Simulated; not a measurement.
# Zr2As3: a trial structure relaxed, part 2 of 2

Where does Zr2As3 go from the start given, A-type sesquioxide type (P-3m1, No. 164)?

DFT PBE, scalar-relativistic, plane waves, PAW.

## Step 4: Full relaxation

File input.yaml:

```yaml
crystal:
  lattice:
    - [4.0822755323, 0.0, 0.0]
    - [-2.0411377661, 3.5353543162, 0.0]
    - [0.0, 0.0, 7.3110590928]
  atoms:
    - { symbol: Zr, position: [0.3333333333, 0.6666666667, 0.201156994] }
    - { symbol: Zr, position: [0.6666666667, 0.3333333333, 0.798843006] }
    - { symbol: As, position: [0.0, 0.0, 0.0] }
    - { symbol: As, position: [0.3333333333, 0.6666666667, 0.6030371299] }
    - { symbol: As, position: [0.6666666667, 0.3333333333, 0.3969628701] }
basis:
  ecutwfc: 420
kpoints:
  mp_grid: { grid: [12, 12, 6] }
hamiltonian:
  xc: pbe
scf:
  occupations: { method: gaussian, width: 0.1 }
output:
  forces: true
  stress: true
  eigenvalues: true
relax:
  adjacent_minimum: "off"
  f_tol: 0.01
  max_steps: 80
  cell: { stress_tol: 0.05 }
```

Started as:

```
$ dft run input.yaml --threads 1 --pin off --max-ram 2560MiB --backend cpu --events-out ev --progress --plain --runs-dir out
```

The program printed, shortened:

```text
Warning: RAYON_NUM_THREADS=1 ignored (pool sized by the plan → 1); use --threads N
[...]
Pseudopotentials: kind: paw
Pseudopotential: Zr, paw, valence charge 12, recommended cutoff 420 eV (normal), Zr.paw
Pseudopotential: As, paw, valence charge 15, recommended cutoff 420 eV (normal), As.paw
Functional definition: PBE
[...]
Crystal: 5 atoms, lattice volume = 105.515 Å³
Basis set: ecut = 420 eV, 2041 PW (Γ), exchange–correlation on 60×60×100 points (8 copies of the dense FFT grid, shifted against one another)
Bands: 42, of which v1, the nominal top of the filled ones, is band 35 counted from 1 (34 counted from 0)
Symmetry: 12 space group operations
Space group: P-3m1 (ITA 164), of the structure as read, at distance tolerance 4.7e-5 Å
k-points: 100 of 864
[...]
SCF iter   1: F=—  HF=-22939.373672 eV  |F-HF|=—  |Δ(HF+E_count)|=         —  Δρ=3.19e-3  dr2=2.15e-2  ethr=1.77e-3  ⟨swp⟩=6.0  Hψ=15617  notcnv=0
[...]
        0.000000      -0.000000       0.008014
  P = ⅓ Tr σ = -0.0162 GPa (-0.162 kbar)
--- Band table (eV; the first three rows and the last of 100) ---
[...]
--- Relaxed structure (3 steps of the walk, 3 accepted, 1 SCFs on fresh bases) ---
  F+E_penalty+E_count = -22939.37188680 eV   max|allowed force component| = 9.744e-3 eV/Å   (the final SCF, on the basis selected at the relaxed cell)
  cell:  # Å, volume = 105.5532 Å³
    - [4.07573686903699, -2.8821315588766555e-11, -7.098931680767256e-33]
    - [-2.037868434493535, 3.5296916677412935, 1.628261098062594e-33]
    - [-1.2713671236408533e-32, -3.973022261377668e-33, 7.337166458554631]
  atoms:
    - { symbol: Zr, position: [0.3333333333333333, 0.6666666666666667, 0.20127822156264344] }
    - { symbol: Zr, position: [0.6666666666666667, 0.3333333333333333, 0.7987217784373566] }
    - { symbol: As, position: [1.9448263573428635e-34, -1.361907302561125e-35, -3.7074046274404936e-22] }
    - { symbol: As, position: [0.3333333333333333, 0.6666666666666667, 0.6026604032163622] }
    - { symbol: As, position: [0.6666666666666667, 0.3333333333333333, 0.397339596783638] }
```

It took 1.8 min on 1 thread of Arm Neoverse V1, shared host; peak memory 0.6 GiB.

Relaxation path:

```csv
step,E - E(step 1) (eV/cell),largest force component (eV/Å),pressure (GPa),volume (Å³)
1,0.0000,0.0061,0.06,105.52
2,-0.0002,0.0120,-0.14,105.70
3,-0.0003,0.0097,-0.02,105.55
4,-0.0003,0.0097,-0.02,105.55
```

Step 1 is the start. Step 4 repeats the geometry before it on a plane-wave basis chosen anew for that cell, so its energy need not be comparable with the rows above.

|  | before | after | change |
| --- | --- | --- | --- |
| a (Å) | 4.082 | 4.076 | -0.2 % |
| b (Å) | 4.082 | 4.076 | -0.2 % |
| c (Å) | 7.311 | 7.337 | +0.4 % |
| volume (Å³/atom) | 21.10 | 21.11 | 0.0 % |
| shortest distance (Å) | 2.758 | 2.758 | 0.0 % |
| space group (0.01 Å) | P-3m1 | P-3m1 | same |

Forces and stress were held to the start's 12 operations: a distortion of lower symmetry was not tested.

## Step 5: Results

The summary covers parts 1 to 2. Changes of volume or cell count from the first structure of part 1.

Formation energies count from the elements, computed with the same settings in runs not shown here.

```
                          quantity                                                                       value
                              cell  a = 4.076 Å, b = 4.076 Å, c = 7.337 Å, α = 90.00°, β = 90.00°, γ = 120.00°
                       space group                                                             P-3m1 (No. 164)
                            volume                                                               21.11 Å³/atom
                   gap on the mesh                                                                none (metal)
formation energy from the elements                                                              -0.657 eV/atom
```

**Reading.** The space group stayed P-3m1, and from the first guess the volume went from 18.56 to 21.11 Å³/atom. With -0.66 eV/atom it lies under the elements, which doesn't yet make it stable against other compounds of them.
